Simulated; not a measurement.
# In2O3: one candidate of a structure search, part 2 of 3

The task: take a trial cell of In2O3 to zero force and stress.

DFT PBE, scalar-relativistic, plane waves, PAW.

## (4) Rough relaxation on the coarse mesh

The input, input.yaml:

```yaml
crystal:
  lattice:
    - [4.24867197, 0.0, 0.0]
    - [0.0, 4.24867197, 0.0]
    - [0.0, 0.0, 4.24867197]
  atoms:
    - { symbol: In, position: [0.5, 0.5, 0.5] }
    - { symbol: In, position: [0.0, 0.0, 0.0] }
    - { symbol: O, position: [0.0, 0.5, 0.5] }
    - { symbol: O, position: [0.5, 0.0, 0.5] }
    - { symbol: O, position: [0.5, 0.5, 0.0] }
basis:
  ecutwfc: 420
kpoints:
  mp_grid: { grid: [4, 4, 4] }
hamiltonian:
  xc: pbe
scf:
  occupations: { method: gaussian, width: 0.1 }
  lower_state_search: "off"
output:
  forces: true
  stress: true
  eigenvalues: true
relax:
  adjacent_minimum: "off"
  f_tol: 0.04
  max_steps: 70
  cell: { stress_tol: 0.4 }
```

The run is started by

```
dft run input.yaml --threads 1 --pin off --max-ram 2048MiB --backend cpu --events-out ev --progress --plain --runs-dir out
```

Log:

```text
Warning: RAYON_NUM_THREADS=1 ignored (pool sized by the plan → 1); use --threads N
Engine: dft, aarch64-unknown-linux-gnu
Pseudopotentials: kind: paw
Pseudopotential: In, paw, valence charge 13, recommended cutoff 420 eV (normal), In.paw
Pseudopotential: O, paw, valence charge 6, recommended cutoff 420 eV (normal), O.paw
Functional definition: PBE
  parameter kappa = 0.804
  parameter beta = 0.06672455060314922
  exchange = pbe_x(kappa = kappa, mu = beta*pi^2/3)
  correlation = pbe_c(beta = beta)
Crystal: 5 atoms, lattice volume = 76.694 Å³
Basis set: ecut = 420 eV, 1503 PW (Γ), exchange–correlation on 60×60×60 points (8 copies of the dense FFT grid, shifted against one another)
Bands: 27, of which v1, the nominal top of the filled ones, is band 22 counted from 1 (21 counted from 0)
Symmetry: 48 space group operations
Space group: Pm-3m (ITA 221), of the structure as read, at distance tolerance 4.2e-5 Å
k-points: 10 of 64
Non-local potential: In, projectors of the file, l = 0: 2, l = 1: 2, l = 2: 2, l = 3: 2
Non-local potential: O, projectors of the file, l = 0: 2, l = 1: 2, l = 2: 1
PAW form: soft (Blöchl's): semilocal exchange-correlation on the pseudo side does not see the compensation charge
PAW one-centre angular grid: In, 590 points (default); XC on 64 Gauss nodes
PAW one-centre angular grid: O, 110 points (default); XC on 64 Gauss nodes
Initial density: superposition of atomic densities (neutral atoms: chi_scale 0, normalization atom), corrected by the library's trained network
Initial wavefunctions: pseudopotential atomic-orbital guess
Functional: x = pbe(κ = 0.804, μ = 0.2195149727645171), c = pbe(β = 0.06672455060314922)
SCF iter   1: F=—  HF=-12893.801161 eV  |F-HF|=—  |Δ(HF+E_count)|=         —  Δρ=4.58e-3  dr2=2.26e-2  ethr=1.77e-3  ⟨swp⟩=6.0  Hψ=1122  notcnv=0
preconditioner: auto → Resta (q_TF=auto, 2.487 Å⁻¹)  ε∞=5.2  [insulator: Δε(μ)=0.156 eV  Ē_g=13.780 eV  σ=0.100 eV  W_gap=0.68  n_scr=18 (ndim 8)  ℏωp=28.1 eV  f_vac=0.000  D(μ)=2.61/eV (n_scr^D=18)  ε∞_Penn≈5.2]
SCF iter   2: F=—  HF=-12893.797932 eV  |F-HF|=—  |Δ(HF+E_count)|=   3.23e-3  Δρ=2.06e-3  dr2=6.09e-3  ethr=5.13e-5  ⟨swp⟩=1.8  Hψ=366  notcnv=0
SCF iter   3: F=—  HF=-12893.796608 eV  |F-HF|=—  |Δ(HF+E_count)|=   1.32e-3  Δρ=4.36e-4  dr2=3.70e-4  ethr=1.38e-5  ⟨swp⟩=1.4  Hψ=270  notcnv=0
SCF iter   4: F=—  HF=-12893.796515 eV  |F-HF|=—  |Δ(HF+E_count)|=   9.29e-5  Δρ=8.45e-5  dr2=6.30e-6  ethr=8.41e-7  ⟨swp⟩=2.7  Hψ=424  notcnv=0
SCF iter   5: F=—  HF=-12893.796508 eV  |F-HF|=—  |Δ(HF+E_count)|=   6.78e-6  Δρ=1.78e-5  dr2=1.14e-7  ethr=1.43e-8  ⟨swp⟩=2.0  Hψ=474  notcnv=0
SCF iter   6: F=-12893.796508 eV  HF=-12893.796508 eV  |F-HF|=2.93e-9  |Δ(HF+E_count)|=   7.63e-8  Δρ=2.76e-6  dr2=3.75e-9  ethr=2.27e-10  ⟨swp⟩=6.2  Hψ=1116  notcnv=0
SCF 1 converged in 6 iterations: F = -12893.796508 eV  dr2 = 3.75e-9
relax step   1: F+E_penalty+E_count = -12893.79650816 eV  Δ(F+E_penalty+E_count) = +0.000e0 eV  max|allowed force component| = 1.283e-28 eV/Å  Δτ_max = 0.0000 Å  P = -7.369 GPa  Ω = 76.694 Å³  (6 SCF iters, dr2 threshold 1.00e-7 eV, accepted)
Crystal: 5 atoms, lattice volume = 70.994 Å³
Basis set: ecut = 420 eV, 1357 PW (Γ), exchange–correlation on 60×60×60 points (8 copies of the dense FFT grid, shifted against one another)
Initial density: handed on by an earlier stage of this run
Initial wavefunctions: those handed on with the density
iter 1 solved again at ethr=1.51e-4 eV; its pass at ethr=3.10e-3 eV (dr2=6.65e-2 eV) is discarded
SCF iter   1: F=—  HF=-12893.964908 eV  |F-HF|=—  |Δ(HF+E_count)|=         —  Δρ=9.11e-3  dr2=6.42e-2  ethr=1.51e-4  ⟨swp⟩=1.0  Hψ=1447  notcnv=0
preconditioner: auto → Resta (q_TF=auto, 2.519 Å⁻¹)  ε∞=5.2  [insulator: Δε(μ)=0.304 eV  Ē_g=14.308 eV  σ=0.100 eV  W_gap=0.68  n_scr=18 (ndim 8)  ℏωp=29.2 eV  f_vac=0.000  D(μ)=1.81/eV (n_scr^D=18)  ε∞_Penn≈5.2]
SCF iter   2: F=—  HF=-12893.952438 eV  |F-HF|=—  |Δ(HF+E_count)|=   1.25e-2  Δρ=3.79e-3  dr2=1.44e-2  ethr=1.46e-4  ⟨swp⟩=1.2  Hψ=298  notcnv=0
SCF iter   3: F=—  HF=-12893.949579 eV  |F-HF|=—  |Δ(HF+E_count)|=   2.86e-3  Δρ=8.23e-4  dr2=6.06e-4  ethr=3.26e-5  ⟨swp⟩=2.9  Hψ=476  notcnv=0
SCF iter   4: F=—  HF=-12893.949436 eV  |F-HF|=—  |Δ(HF+E_count)|=   1.43e-4  Δρ=2.07e-4  dr2=3.35e-5  ethr=1.38e-6  ⟨swp⟩=2.4  Hψ=428  notcnv=0
SCF iter   5: F=—  HF=-12893.949481 eV  |F-HF|=—  |Δ(HF+E_count)|=   4.50e-5  Δρ=4.42e-5  dr2=1.55e-6  ethr=7.61e-8  ⟨swp⟩=2.0  Hψ=449  notcnv=0
SCF iter   6: F=-12893.949480 eV  HF=-12893.949480 eV  |F-HF|=1.15e-7  |Δ(HF+E_count)|=   1.22e-7  Δρ=1.94e-5  dr2=2.26e-7  ethr=1.14e-9  ⟨swp⟩=6.3  Hψ=1169  notcnv=0
SCF 2 converged in 6 iterations: F = -12893.949480 eV  dr2 = 2.26e-7
relax step   2: F+E_penalty+E_count = -12893.94948037 eV  Δ(F+E_penalty+E_count) = -1.530e-1 eV  max|allowed force component| = 3.984e-30 eV/Å  Δτ_max = 0.0000 Å  P = +0.541 GPa  Ω = 70.994 Å³  energy of the carried Pulay correction = +1.993e-2 eV  (6 SCF iters, dr2 threshold 5.00e-7 eV, accepted)
Crystal: 5 atoms, lattice volume = 71.357 Å³
Basis set: ecut = 420 eV, 1365 PW (Γ), exchange–correlation on 60×60×60 points (8 copies of the dense FFT grid, shifted against one another)
iter 1 solved again at ethr=1.03e-6 eV; its pass at ethr=3.10e-3 eV (dr2=4.53e-4 eV) is discarded
SCF iter   1: F=—  HF=-12893.948729 eV  |F-HF|=—  |Δ(HF+E_count)|=         —  Δρ=6.98e-4  dr2=3.79e-4  ethr=1.03e-6  ⟨swp⟩=2.0  Hψ=1322  notcnv=0
preconditioner: auto → Resta (q_TF=auto, 2.517 Å⁻¹)  ε∞=5.2  [insulator: Δε(μ)=0.394 eV  Ē_g=14.203 eV  σ=0.100 eV  W_gap=0.80  n_scr=18 (ndim 8)  ℏωp=29.2 eV  f_vac=0.000  D(μ)=1.98/eV (n_scr^D=18)  ε∞_Penn≈5.2]
SCF iter   2: F=—  HF=-12893.948703 eV  |F-HF|=—  |Δ(HF+E_count)|=   2.64e-5  Δρ=2.79e-4  dr2=7.92e-5  ethr=8.61e-7  ⟨swp⟩=2.0  Hψ=481  notcnv=0
SCF iter   3: F=—  HF=-12893.948686 eV  |F-HF|=—  |Δ(HF+E_count)|=   1.72e-5  Δρ=6.24e-5  dr2=4.08e-6  ethr=1.80e-7  ⟨swp⟩=2.9  Hψ=505  notcnv=0
iter 4 did not close the SCF: its close was put off for the readings that it lacked (scf_convergence_deferred on its scf_iter line)
SCF iter   4: F=-12893.948685 eV  HF=-12893.948685 eV  |F-HF|=5.26e-8  |Δ(HF+E_count)|=   1.03e-6  Δρ=1.08e-5  dr2=1.03e-7  ethr=9.26e-9  ⟨swp⟩=2.7  Hψ=465  notcnv=0
iter 5 did not close the SCF: its close was put off for the readings that it lacked (scf_convergence_deferred on its scf_iter line)
SCF iter   5: F=-12893.948685 eV  HF=-12893.948685 eV  |F-HF|=2.42e-9  |Δ(HF+E_count)|=   2.07e-8  Δρ=2.87e-6  dr2=8.31e-9  ethr=2.35e-10  ⟨swp⟩=3.0  Hψ=512  notcnv=0
SCF iter   6: F=-12893.948685 eV  HF=-12893.948685 eV  |F-HF|=8.19e-11  |Δ(HF+E_count)|=  2.60e-10  Δρ=5.99e-7  dr2=2.54e-10  ethr=1.89e-11  ⟨swp⟩=1.3  Hψ=796  notcnv=0
SCF 3 converged in 6 iterations: F = -12893.948685 eV  dr2 = 2.54e-10
relax step   3: F+E_penalty+E_count = -12893.94868458 eV  Δ(F+E_penalty+E_count) = +7.958e-4 eV  max|allowed force component| = 6.826e-29 eV/Å  Δτ_max = 0.0000 Å  P = -0.080 GPa  Ω = 71.357 Å³  energy of the carried Pulay correction = +1.861e-2 eV  (6 SCF iters, dr2 threshold 5.00e-7 eV, accepted)
Initial wavefunctions: pseudopotential atomic-orbital guess (no wavefunctions were taken with the density)
iter 1 solved again at ethr=6.95e-8 eV; its pass at ethr=3.10e-3 eV (dr2=3.06e-5 eV) is discarded
SCF iter   1: F=—  HF=-12893.934391 eV  |F-HF|=—  |Δ(HF+E_count)|=         —  Δρ=4.96e-4  dr2=2.57e-5  ethr=6.95e-8  ⟨swp⟩=3.0  Hψ=1805  notcnv=0
preconditioner: auto → Resta (q_TF=auto, 2.517 Å⁻¹)  ε∞=5.2  [insulator: Δε(μ)=0.390 eV  Ē_g=14.208 eV  σ=0.100 eV  W_gap=0.80  n_scr=18 (ndim 8)  ℏωp=29.2 eV  f_vac=0.000  D(μ)=1.98/eV (n_scr^D=18)  ε∞_Penn≈5.2]
SCF iter   2: F=—  HF=-12893.934452 eV  |F-HF|=—  |Δ(HF+E_count)|=   6.16e-5  Δρ=2.39e-4  dr2=5.05e-6  ethr=5.83e-8  ⟨swp⟩=2.0  Hψ=467  notcnv=0
SCF iter   3: F=—  HF=-12893.934446 eV  |F-HF|=—  |Δ(HF+E_count)|=   6.41e-6  Δρ=3.90e-5  dr2=2.77e-7  ethr=1.15e-8  ⟨swp⟩=2.0  Hψ=490  notcnv=0
SCF iter   4: F=—  HF=-12893.934455 eV  |F-HF|=—  |Δ(HF+E_count)|=   9.41e-6  Δρ=2.31e-6  dr2=2.18e-9  ethr=6.29e-10  ⟨swp⟩=2.4  Hψ=482  notcnv=0
iter 5 did not close the SCF: its close was put off for the readings that it lacked (scf_convergence_deferred on its scf_iter line)
SCF iter   5: F=-12893.934455 eV  HF=-12893.934455 eV  |F-HF|=1.35e-10  |Δ(HF+E_count)|=  2.26e-10  Δρ=5.76e-7  dr2=3.00e-10  ethr=4.96e-12  ⟨swp⟩=2.0  Hψ=358  notcnv=0
SCF iter   6: F=-12893.934455 eV  HF=-12893.934455 eV  |F-HF|=9.09e-12  |Δ(HF+E_count)|=  5.46e-12  Δρ=1.26e-7  dr2=1.53e-11  ethr=1.00e-12  ⟨swp⟩=2.2  Hψ=770  notcnv=0
SCF 4 converged in 6 iterations: F = -12893.934455 eV  dr2 = 1.53e-11
relax step   4: F+E_penalty+E_count = -12893.93445549 eV  Δ(F+E_penalty+E_count) = +1.423e-2 eV  max|allowed force component| = 3.750e-29 eV/Å  Δτ_max = 0.0000 Å  P = -0.404 GPa  Ω = 71.357 Å³  stress off target by 4.04e-1 GPa  SCF on the basis re-selected at this cell (its energy is not comparable with the rows above)  (6 SCF iters)
basis re-selected at this cell: Δ(F+E_penalty+E_count) = +1.423e-2 eV, ΔP = -0.325 GPa vs the last step (what re-selecting the basis moved, of the pressure what is left beyond the Pulay correction that the steps carried, after the strain that the cell walked since its last selection, with what the two solves' SCF thresholds leave and, on support functions, any second-order correction that the steps lacked; it is no measure of the basis error at this ecutwfc). This SCF's stress stands 4.04e-1 GPa from its target on what of the cell is left free (relax.cell.stress_tol is 4.00e-1 GPa) and its largest allowed force component is 3.75e-29 eV/Å (relax.f_tol is 4.00e-2 eV/Å): not within both, so this SCF does not close the relaxation
Crystal: 5 atoms, lattice volume = 71.120 Å³
iter 1 solved again at ethr=4.18e-7 eV; its pass at ethr=3.10e-3 eV (dr2=1.84e-4 eV) is discarded
SCF iter   1: F=—  HF=-12893.935622 eV  |F-HF|=—  |Δ(HF+E_count)|=         —  Δρ=4.46e-4  dr2=1.55e-4  ethr=4.18e-7  ⟨swp⟩=2.0  Hψ=1305  notcnv=0
preconditioner: auto → Resta (q_TF=auto, 2.518 Å⁻¹)  ε∞=5.2  [insulator: Δε(μ)=0.401 eV  Ē_g=14.231 eV  σ=0.100 eV  W_gap=0.81  n_scr=18 (ndim 8)  ℏωp=29.2 eV  f_vac=0.000  D(μ)=1.99/eV (n_scr^D=18)  ε∞_Penn≈5.2]
SCF iter   2: F=—  HF=-12893.935628 eV  |F-HF|=—  |Δ(HF+E_count)|=   6.42e-6  Δρ=1.82e-4  dr2=3.36e-5  ethr=3.53e-7  ⟨swp⟩=1.9  Hψ=464  notcnv=0
SCF iter   3: F=—  HF=-12893.935621 eV  |F-HF|=—  |Δ(HF+E_count)|=   7.45e-6  Δρ=3.91e-5  dr2=1.67e-6  ethr=7.65e-8  ⟨swp⟩=2.9  Hψ=507  notcnv=0
iter 4 did not close the SCF: its close was put off for the readings that it lacked (scf_convergence_deferred on its scf_iter line)
SCF iter   4: F=-12893.935620 eV  HF=-12893.935620 eV  |F-HF|=2.38e-8  |Δ(HF+E_count)|=   4.34e-7  Δρ=5.12e-6  dr2=4.17e-8  ethr=3.80e-9  ⟨swp⟩=2.7  Hψ=451  notcnv=0
iter 5 did not close the SCF: its close was put off for the readings that it lacked (scf_convergence_deferred on its scf_iter line)
SCF iter   5: F=-12893.935620 eV  HF=-12893.935620 eV  |F-HF|=5.11e-10  |Δ(HF+E_count)|=   7.92e-9  Δρ=2.04e-6  dr2=2.07e-9  ethr=9.47e-11  ⟨swp⟩=2.4  Hψ=495  notcnv=0
SCF iter   6: F=-12893.935620 eV  HF=-12893.935620 eV  |F-HF|=6.91e-11  |Δ(HF+E_count)|=  2.09e-10  Δρ=5.05e-7  dr2=1.69e-10  ethr=4.70e-12  ⟨swp⟩=1.2  Hψ=748  notcnv=0
SCF 5 converged in 6 iterations: F = -12893.935620 eV  dr2 = 1.69e-10
relax step   5: F+E_penalty+E_count = -12893.93562028 eV  Δ(F+E_penalty+E_count) = -1.165e-3 eV  max|allowed force component| = 1.131e-29 eV/Å  Δτ_max = 0.0000 Å  P = -0.001 GPa  Ω = 71.120 Å³  energy of the carried Pulay correction = +8.638e-4 eV  (6 SCF iters, dr2 threshold 4.09e-7 eV, accepted)
iter 1 solved again at ethr=3.38e-8 eV; its pass at ethr=3.10e-3 eV (dr2=1.49e-5 eV) is discarded
SCF iter   1: F=—  HF=-12893.935532 eV  |F-HF|=—  |Δ(HF+E_count)|=         —  Δρ=1.40e-5  dr2=3.60e-8  ethr=3.38e-8  ⟨swp⟩=3.2  Hψ=1874  notcnv=0
preconditioner: auto → Resta (q_TF=auto, 2.518 Å⁻¹)  ε∞=5.2  [insulator: Δε(μ)=0.403 eV  Ē_g=14.228 eV  σ=0.100 eV  W_gap=0.81  n_scr=18 (ndim 8)  ℏωp=29.2 eV  f_vac=0.000  D(μ)=1.99/eV (n_scr^D=18)  ε∞_Penn≈5.2]
SCF iter   2: F=—  HF=-12893.935578 eV  |F-HF|=—  |Δ(HF+E_count)|=   4.58e-5  Δρ=6.67e-6  dr2=8.94e-9  ethr=8.17e-11  ⟨swp⟩=3.0  Hψ=671  notcnv=0
SCF iter   3: F=—  HF=-12893.935578 eV  |F-HF|=—  |Δ(HF+E_count)|=   2.12e-9  Δρ=4.44e-6  dr2=3.66e-9  ethr=2.03e-11  ⟨swp⟩=1.2  Hψ=272  notcnv=0
iter 4 did not close the SCF: its close was put off for the readings that it lacked (scf_convergence_deferred on its scf_iter line)
SCF iter   4: F=-12893.935578 eV  HF=-12893.935578 eV  |F-HF|=4.71e-10  |Δ(HF+E_count)|=   2.05e-9  Δρ=1.92e-6  dr2=6.48e-10  ethr=8.32e-12  ⟨swp⟩=2.0  Hψ=300  notcnv=0
iter 5 did not close the SCF: its close was put off for the readings that it lacked (scf_convergence_deferred on its scf_iter line)
SCF iter   5: F=-12893.935578 eV  HF=-12893.935578 eV  |F-HF|=7.82e-11  |Δ(HF+E_count)|=  4.64e-10  Δρ=7.59e-7  dr2=1.04e-10  ethr=1.47e-12  ⟨swp⟩=1.9  Hψ=329  notcnv=0
SCF iter   6: F=-12893.935578 eV  HF=-12893.935578 eV  |F-HF|=1.82e-11  |Δ(HF+E_count)|=  7.09e-11  Δρ=3.75e-7  dr2=2.58e-11  ethr=1.00e-12  ⟨swp⟩=2.0  Hψ=657  notcnv=0
SCF 6 converged in 6 iterations: F = -12893.935578 eV  dr2 = 2.58e-11
relax step   6: F+E_penalty+E_count = -12893.93557754 eV  Δ(F+E_penalty+E_count) = +4.273e-5 eV  max|allowed force component| = 6.903e-30 eV/Å  Δτ_max = 0.0000 Å  P = -0.011 GPa  Ω = 71.120 Å³  stress off target by 1.06e-2 GPa  SCF on the basis re-selected at this cell (its energy is not comparable with the rows above)  (6 SCF iters)
basis re-selected at this cell: Δ(F+E_penalty+E_count) = +4.273e-5 eV, ΔP = -0.010 GPa vs the last step (what re-selecting the basis moved, of the pressure what is left beyond the Pulay correction that the steps carried, after the strain that the cell walked since its last selection, with what the two solves' SCF thresholds leave and, on support functions, any second-order correction that the steps lacked; it is no measure of the basis error at this ecutwfc). This SCF's stress stands 1.06e-2 GPa from its target on what of the cell is left free (relax.cell.stress_tol is 4.00e-1 GPa) and its largest allowed force component is 6.90e-30 eV/Å (relax.f_tol is 4.00e-2 eV/Å): within both
SCF converged after 6 iterations
Free energy (F): -12893.935578 eV
Harris-Foulkes:  -12893.935578 eV  (|F-HF|=1.82e-11)
Internal energy: -12893.925651 eV  (E = F + TS)
E sigma→0 (E₀):  -12893.930614 eV
Entropy (-TS):   -0.009926 eV (-1.985 meV/atom)
Fermi energy:    7.884324 eV
--- Per-component energies (eV) ---
  E_band       = -49.445260
  E_kinetic    = 1006.267402
  E_local      = -3073.309141  (includes V_loc(G=0)·N_el)
  E_nonlocal   = 885.740769
  E_hartree    = 1165.284939
  E_xc         = -646.399573
  E_vxc        = -474.210866  (∫ρ·V_xc dr)
  E_paw        = -8791.028550  (= ΣΔE_a)
  E_vpaw       = -724.510545  (= ΣTr[D̂ρ^β])
  E_aug_tail   = 0.007367  (compensation charges beyond the density's cutoff)
  E_ewald      = -3440.488864
  E_smearing   = -0.009926  (= −TS)
  E_closure    = 0.000000  (closes the sum)
  Σ components = -12893.935578   (vs F -12893.935578, Δ=0.00e0)
--- Forces (eV/Å), atoms counted from 1 ---
  atom   1  In     0.00000000     0.00000000    -0.00000000
  atom   2  In    -0.00000000    -0.00000000     0.00000000
  atom   3  O     -0.00000000    -0.00000000     0.00000000
  atom   4  O      0.00000000    -0.00000000     0.00000000
  atom   5  O     -0.00000000    -0.00000000     0.00000000
  max |Σ_I F_I| component: 4.21e-30 eV/Å
--- Stress (GPa, compression-positive) ---
       -0.010580      -0.000000       0.000000
       -0.000000      -0.010580      -0.000000
        0.000000      -0.000000      -0.010580
  P = ⅓ Tr σ = -0.0106 GPa (-0.106 kbar)
--- Band table (eV; the first three rows and the last of 10) ---
  k-point 0: bands = ["-9.6562", "-9.0043", "-9.0043", "-6.0205", "-6.0205", "-6.0157", "-6.0157", "-6.0157", "-4.0161", "-4.0161", "-4.0161", "-2.5971", "-2.5971", "3.7265", "3.7265", "3.7265", "5.2779", "6.8468", "6.8468", "6.8468", "6.9126", "6.9126", "6.9126", "12.1405", "15.5416", "15.5416", "15.5416"]
  k-point 1: bands = ["-9.4985", "-8.9875", "-8.8439", "-6.0385", "-6.0252", "-6.0252", "-6.0135", "-6.0032", "-4.0543", "-4.0543", "-4.0177", "-3.4523", "-2.5987", "3.6962", "3.9788", "3.9788", "5.0804", "6.7143", "6.7143", "6.7853", "6.9621", "6.9621", "7.8145", "12.8416", "14.0345", "15.0506", "15.0506"]
  k-point 2: bands = ["-9.3778", "-8.9703", "-8.5761", "-6.0568", "-6.0347", "-6.0347", "-6.0112", "-5.9819", "-4.2900", "-4.0915", "-4.0915", "-4.0193", "-2.6003", "3.4685", "4.2737", "4.2737", "5.1486", "6.5128", "6.5128", "6.6649", "7.0367", "7.0367", "9.0582", "11.4597", "14.6222", "14.6222", "15.4324"]
  k-point 9: bands = ["-8.5302", "-8.5302", "-8.5302", "-5.9901", "-5.9901", "-5.9437", "-5.9437", "-5.9437", "-4.6996", "-4.6996", "-4.1741", "-4.1741", "-4.1741", "0.9435", "4.8407", "4.8407", "4.8407", "6.0731", "7.8110", "7.8110", "7.8110", "8.2367", "8.2367", "14.6332", "14.6332", "14.6332", "16.4852"]
--- Relaxed structure (4 steps of the walk, 4 accepted, 2 SCFs on fresh bases) ---
  F+E_penalty+E_count = -12893.93557754 eV   max|allowed force component| = 6.903e-30 eV/Å   (the final SCF, on the basis selected at the relaxed cell)
  cell:  # Å, volume = 71.1195 Å³
    - [4.1431395921084775, 1.2638915260041233e-34, 1.1555579666323415e-33]
    - [3.8317981185204374e-34, 4.1431395921084775, 0.0]
    - [8.987673073807101e-34, 0.0, 4.1431395921084775]
  atoms:
    - { symbol: In, position: [0.5, 0.5, 0.5] }
    - { symbol: In, position: [4.6652293118540094e-35, -1.1615854359477887e-35, -7.932778586998405e-36] }
    - { symbol: O, position: [-3.361987115440156e-35, 0.5, 0.5] }
    - { symbol: O, position: [0.5, 1.6715497736818488e-35, 0.5] }
    - { symbol: O, position: [0.5, 0.5, 1.5110054451353038e-36] }
```

Wall time 9 s (1 thread of Arm Neoverse V1, shared host); peak memory 0.32 GiB.

The steps of the relaxation:

```csv
step,E - E(step 1) (eV/cell),largest force component (eV/Å),pressure (GPa),volume (Å³)
1,0.0000,0.0000,-7.37,76.69
2,-0.1530,0.0000,0.54,70.99
3,-0.1522,0.0000,-0.08,71.36
4,-0.1379,0.0000,-0.40,71.36
5,-0.1391,0.0000,0.00,71.12
6,-0.1391,0.0000,-0.01,71.12
```

Step 1 is the start. Steps 4, 6 each repeat the geometry before them on a plane-wave basis chosen anew, so the energy can jump there without any move.

|  | before | after | change |
| --- | --- | --- | --- |
| a (Å) | 4.249 | 4.143 | -2.5 % |
| b (Å) | 4.249 | 4.143 | -2.5 % |
| c (Å) | 4.249 | 4.143 | -2.5 % |
| volume (Å³/atom) | 15.34 | 14.22 | -7.3 % |
| shortest distance (Å) | 2.124 | 2.072 | -2.5 % |
| space group (0.01 Å) | Pm-3m | Pm-3m | same |

Forces and stress were held to the start's 48 operations: a distortion of lower symmetry was not tested.

(Continued in part 3 of 3.)
